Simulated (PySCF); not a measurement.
**C₅H₈GeO: runs on many settings**

Which settings matter for C₅H₈GeO (`CC#[C][GeH2][C](C)=O`)?

The runs use PySCF 2.14.0, with density-fitted response routines of our own; the level of theory stands in each step. All values are computed, except where a source is named. Atoms count from 0, in the outputs and in this text.

**1. Starting geometry**

15 atoms, charge 0, multiplicity 1; geometry from: GFN2-xTB.

Bonds of the start (Å): C0–C1 1.45, C1–C2 1.21, C2–Ge3 1.89, Ge3–C4 2.01, C4–C5 1.50, C4–O6 1.20, C0–H7 1.09, C0–H8 1.09, C0–H9 1.09, Ge3–H10 1.50, Ge3–H11 1.51, C5–H12 1.09, C5–H13 1.09, C5–H14 1.09.

**2. Nuclear shieldings: PBE0/pcSseg-1**

What the job is given:

```
{"job": {"kind": "nmr", "xc": "PBE0", "basis": "pcSseg-1"}, "charge": 0, "multiplicity": 1}
C      3.179000     0.652356    -0.511054
C      1.945280     0.016642    -0.105640
C      0.924410    -0.519468     0.250162
Ge    -0.710041    -1.343496     0.740103
C     -2.204936    -0.615229    -0.395100
C     -2.284754     0.876696    -0.491133
O     -2.965541    -1.364138    -0.949309
H      3.558049     0.181575    -1.417625
H      3.924595     0.552633     0.277236
H      3.009112     1.711121    -0.706180
H     -0.601138    -2.828514     0.571328
H     -0.925310    -1.038906     2.200492
H     -2.416754     1.282852     0.511890
H     -3.102433     1.195881    -1.134340
H     -1.333952     1.247985    -0.874053
```

Level: GIAO PBE0/pcSseg-1 NMR shielding, non-relativistic, gas phase.

On the command line:

```sh
OMP_NUM_THREADS=1 python probes_run.py task.json out
```

One launch serves the whole session: the jobs run in the order shown.

Output:

```text
coarse grid: 58272 points
cycle   1  E = -2346.4864578859  dE =  1.869e-01  |g| = 1.177e+00  |ddm| = 4.058e+00
cycle   2  E = -2345.9919434773  dE =  4.945e-01  |g| = 1.950e+00  |ddm| = 2.353e+00
cycle   3  E = -2346.6328181581  dE = -6.409e-01  |g| = 4.419e-01  |ddm| = 1.869e+00
cycle   4  E = -2346.6676573450  dE = -3.484e-02  |g| = 1.021e-01  |ddm| = 3.539e-01
cycle   5  E = -2346.6686842828  dE = -1.027e-03  |g| = 5.429e-02  |ddm| = 1.055e-01
cycle   6  E = -2346.6693490651  dE = -6.648e-04  |g| = 1.581e-02  |ddm| = 4.370e-02
cycle   7  E = -2346.6694068836  dE = -5.782e-05  |g| = 3.164e-03  |ddm| = 1.539e-02
cycle   8  E = -2346.6694088543  dE = -1.971e-06  |g| = 8.849e-04  |ddm| = 2.811e-03
final grid: 123264 points
cycle   9  E = -2346.6694590212  dE =  2.875e-07  |g| = 1.576e-03  |ddm| = 3.314e-03
cycle  10  E = -2346.6694576125  dE =  1.409e-06  |g| = 3.175e-03  |ddm| = 3.383e-03
cycle  11  E = -2346.6694595102  dE = -1.898e-06  |g| = 2.287e-04  |ddm| = 2.198e-03
cycle  12  E = -2346.6694595236  dE = -1.345e-08  |g| = 2.743e-05  |ddm| = 2.340e-04
cycle  13  E = -2346.6694595238  dE = -1.237e-10  |g| = 1.285e-05  |ddm| = 2.295e-05
converged SCF energy = -2346.6694595238

GIAO shielding tensors (ppm)
atom      isotropic    diamagn.    paramagn.     s11        s22        s33       span
  0 C      180.852     251.737     -70.884    172.341    172.530    197.686     25.346
  1 C       72.169     272.198    -200.029    -26.155    -22.972    265.632    291.788
  2 C      106.610     270.179    -163.570     18.704     27.810    273.315    254.612
  3 Ge    1580.562    2755.747   -1175.185   1479.050   1609.049   1653.588    174.538
  4 C      -46.226     253.656    -299.881   -118.061   -108.318     87.702    205.763
  5 C      146.773     251.892    -105.119    115.349    134.502    190.467     75.118
  6 O     -484.163     397.881    -882.044  -1274.441   -483.672    305.624   1580.065
  7 H       29.622      27.851       1.771     24.563     27.889     36.414     11.850
  8 H       29.579      26.712       2.867     24.529     27.792     36.415     11.886
  9 H       29.627      30.321      -0.694     24.526     28.146     36.208     11.682
 10 H       27.688      28.821      -1.132     20.973     22.900     39.192     18.220
 11 H       27.147      29.038      -1.891     21.338     22.354     37.750     16.412
 12 H       29.165      30.185      -1.020     26.135     29.493     31.866      5.730
 13 H       29.512      28.404       1.108     26.702     26.984     34.850      8.147
 14 H       28.521      32.777      -4.257     24.478     29.882     31.202      6.724
```

It took 21 s on 1 thread of Arm Neoverse V2, shared host; peak memory 0.85 GiB.

The references, computed at this level on geometries of the same kind, shield at (ppm): 1H TMS 31.72, 13C TMS 186.9, 17O H2O 336.1, 73Ge GeMe4 1331. Their shielding less the atom's gives the shift. The references are single molecules in the gas phase, so shifts against H2O, NH3, PH3, H3PO4 or CFCl3 are not on the usual liquid scales and can be off by tens of ppm. Atoms listed in one row are averaged.

```
        atoms                                  environment  σ (ppm)  δ (ppm)
           C4                              carbonyl carbon    -46.2    233.2
           C1                                alkyne carbon     72.2    114.8
           C2                                alkyne carbon    106.6     80.3
           C5                methyl carbon α to a carbonyl    146.8     40.2
           C0                    propargylic methyl carbon    180.9      6.1
     H10, H11        hydrogen on a germanium bonded to 2 C    27.42     4.30
H12, H13, H14  hydrogen on a methyl carbon α to a carbonyl    29.07     2.65
   H7, H8, H9      hydrogen on a propargylic methyl carbon    29.61     2.11
          Ge3                 germanium bonded to 2 C, 2 H     1581     -250
           O6                              carbonyl oxygen   -484.2    820.2
```

The run also stored atomic charges by several schemes (e):

```
atoms  Mulliken    IAO  Hirshfeld  ESP fit
   C0     -0.15  -0.44      -0.09    -0.55
   C1     -0.26   0.00      -0.03     0.19
   C2     -0.38  -0.36      -0.19    -0.39
  Ge3      0.53   0.58       0.34     0.21
   C4     -0.05   0.20       0.10     0.53
   C5     -0.25  -0.47      -0.13    -0.40
   O6     -0.33  -0.37      -0.22    -0.46
```

Mayer bond orders: C0–C1 1.16, C1–C2 2.77, C2–Ge3 0.84, Ge3–C4 0.81, C4–C5 0.98, C4–O6 1.95.

**3. Excited states and response: PBE0/def2-SVPD**

Same as in step 2 but for these lines:

```diff
@@ -1,2 +1,2 @@
-{"job": {"kind": "nmr", "xc": "PBE0", "basis": "pcSseg-1"}, "charge": 0, "multiplicity": 1}
+{"job": {"kind": "uv", "xc": "PBE0", "basis": "def2-SVPD", "nstates": 6, "ntriplets": 2}, "charge": 0, "multiplicity": 1}
 C      3.179000     0.652356    -0.511054
```

Method: TDDFT PBE0/def2-SVPD, vertical, gas phase, core orbitals frozen in the response.

Output:

```text
coarse grid: 58272 points
cycle   1  E = -2346.3241717979  dE =  1.996e-01  |g| = 8.658e-01  |ddm| = 6.896e+00
cycle   2  E = -2345.8730866886  dE =  4.511e-01  |g| = 1.730e+00  |ddm| = 3.184e+00
cycle   3  E = -2346.4611753907  dE = -5.881e-01  |g| = 2.494e-01  |ddm| = 2.119e+00
cycle   4  E = -2346.4732689156  dE = -1.209e-02  |g| = 7.497e-02  |ddm| = 4.549e-01
cycle   5  E = -2346.4739257451  dE = -6.568e-04  |g| = 4.655e-02  |ddm| = 1.719e-01
cycle   6  E = -2346.4744574635  dE = -5.317e-04  |g| = 8.652e-03  |ddm| = 8.352e-02
cycle   7  E = -2346.4744752349  dE = -1.777e-05  |g| = 2.135e-03  |ddm| = 1.920e-02
cycle   8  E = -2346.4744761080  dE = -8.731e-07  |g| = 5.534e-04  |ddm| = 3.770e-03
final grid: 123264 points
cycle   9  E = -2346.4745198266  dE =  8.576e-08  |g| = 9.624e-04  |ddm| = 7.811e-03
cycle  10  E = -2346.4745192493  dE =  5.773e-07  |g| = 1.972e-03  |ddm| = 2.732e-03
cycle  11  E = -2346.4745200165  dE = -7.672e-07  |g| = 1.256e-04  |ddm| = 1.767e-03
cycle  12  E = -2346.4745200204  dE = -3.890e-09  |g| = 1.634e-05  |ddm| = 2.029e-04
cycle  13  E = -2346.4745200204  dE = -3.547e-11  |g| = 1.040e-05  |ddm| = 3.804e-05
converged SCF energy = -2346.4745200204

Static polarisability (au): isotropic 94.694, principal 73.342 87.533 123.208

Singlet excitations
state   eV       nm        f      main configurations
  1   3.6503    339.7   0.00306   H->L 0.94
  2   5.6297    220.2   0.00287   H-1->L 0.93
  3   5.8427    212.2   0.00368   H-2->L 0.67, H->L+3 0.17
  4   5.9519    208.3   0.04273   H->L+1 0.49, H->L+3 0.17, H-2->L 0.13
  5   6.0614    204.5   0.01390   H->L+2 0.30, H->L+3 0.28, H->L+1 0.25
  6   6.2354    198.8   0.08940   H->L+2 0.57, H->L+3 0.26

Triplet excitations (Tamm-Dancoff, eV): 2.9940 4.9600
```

Wall time 31 s (1 thread of Arm Neoverse V2, shared host); peak memory 1.1 GiB.

Frontier orbitals and where they lie:

```
orbital     eV                         atoms
 HOMO−3  -9.91  Ge3 36 %, H10 22 %, H11 18 %
 HOMO−2  -8.11      C2 38 %, C1 33 %, O6 8 %
 HOMO−1  -7.77      C2 39 %, C1 36 %, C0 7 %
   HOMO  -6.81    O6 42 %, C4 16 %, Ge3 12 %
   LUMO  -1.11    C4 38 %, O6 32 %, Ge3 10 %
 LUMO+1   0.23    Ge3 24 %, C1 19 %, C2 18 %
 LUMO+2   0.33    Ge3 24 %, C1 13 %, C0 12 %
```

With each of the 6 states as a Gaussian band of 0.4 eV half-width at 1/e, the curve within the window shown has maxima at 340 nm (ε 120), 202 nm (ε 5,500) L/(mol cm). Beyond the last state computed it falls off for lack of states. The curve at chosen wavelengths:

```
 nm  ε (L/mol/cm)
190          2415
199          5180
207          4979
216          2703
225           949
233           286
242            60
250            13
259             2
268             1
276             1
285             6
294            16
302            33
311            60
320            90
328           111
337           123
346           121
354           109
363            88
371            69
380            49
389            33
397            22
406            14
```

Ground-state properties from the same run:

```
           property  computed
  dipole moment (D)      3.46
polarisability (Å³)     14.03
 HOMO–LUMO gap (eV)      5.70
      −ε(HOMO) (eV)      6.81
```

[end of part 1 of 2]
